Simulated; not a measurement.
# SnSeS: what a guessed cell relaxes into

The task: take a trial cell of SnSeS to zero force and stress.

Program: an electronic-structure code. Level of theory: DFT PBE, scalar-relativistic, plane waves, PAW. These are calculated values, not measurements.

### 1 Starting point

The structure is tetragonal, space group P4/mmm (No. 123). The conventional cell has a = 4.946 Å, b = 4.946 Å, c = 3.285 Å, α = 90.00°, β = 90.00°, γ = 90.00°. Around Sn (site symmetry 4/mmm) lie 2 Sn at 3.28 Å and 4 Se at 3.50 Å. Se (site symmetry 4/mmm) is surrounded by 2 S at 1.64 Å. Around S (site symmetry 4/mmm) lie 2 Se at 1.64 Å.

As a file:

```
CELL_PARAMETERS angstrom
4.94623 0.00000 0.00000
0.00000 4.94623 0.00000
0.00000 0.00000 3.28467
ATOMIC_POSITIONS crystal
Sn 0.50000 0.50000 0.00000
Se 0.00000 0.00000 0.00000
S 0.00000 0.00000 0.50000
```

Recipe of the guess: random cell by space group and Wyckoff sites (P4/mmm, No. 123). Its size is a rough estimate.

### 2 The guess as it stands, on a coarse mesh

input.yaml reads:

```yaml
crystal:
  lattice:
    - [4.9462328, 0.0, 0.0]
    - [0.0, 4.9462328, 0.0]
    - [0.0, 0.0, 3.28466864]
  atoms:
    - { symbol: Sn, position: [0.5, 0.5, 0.0] }
    - { symbol: Se, position: [0.0, 0.0, 0.0] }
    - { symbol: S, position: [0.0, 0.0, 0.5] }
basis:
  ecutwfc: 420
kpoints:
  mp_grid: { grid: [4, 4, 6] }
hamiltonian:
  xc: pbe
scf:
  occupations: { method: gaussian, width: 0.1 }
  lower_state_search: "off"
output:
  forces: true
  stress: true
  eigenvalues: true
```

Run with:

```bash
> dft run input.yaml --threads 1 --pin off --max-ram 2560MiB --backend cpu --events-out ev --progress --plain --runs-dir out
```

The session goes on with these runs: rough relaxation on the coarse mesh; relaxation on the finer mesh.

Before running it: what results should come out? Wanted: conventional cell; volume; energy over the elements, grey Sn; gap on the mesh.

The runs gave:

```
                              quantity                                                                      value
symmetry at the end (tolerance 0.05 Å)                                               space group P4/mmm (No. 123)
                     conventional cell  a = 4.163 Å, b = 4.163 Å, c = 4.953 Å, α = 90.00°, β = 90.00°, γ = 90.00°
                                volume                                                              28.61 Å³/atom
     energy over the elements, grey Sn                                                              +0.20 eV/atom
                       gap on the mesh                                                               none (metal)
```

The space group P4/mmm (No. 123) is kept, and the volume per atom grows by 6.8 % from the first guess. With a positive formation energy it can't be a ground state. No finished test with a distortion of lower symmetry is shown, so the end may be a saddle point.

Wall times with 3 atoms in the input, where recorded: PBE single point, 1.7 s; PBE cell relaxation (2 runs), 31 to 33 s each. They ran on one thread of Intel Xeon 6975P-C (Granite Rapids). This isn't a like-for-like benchmark. The hosts were shared with other jobs. The program was a development build.
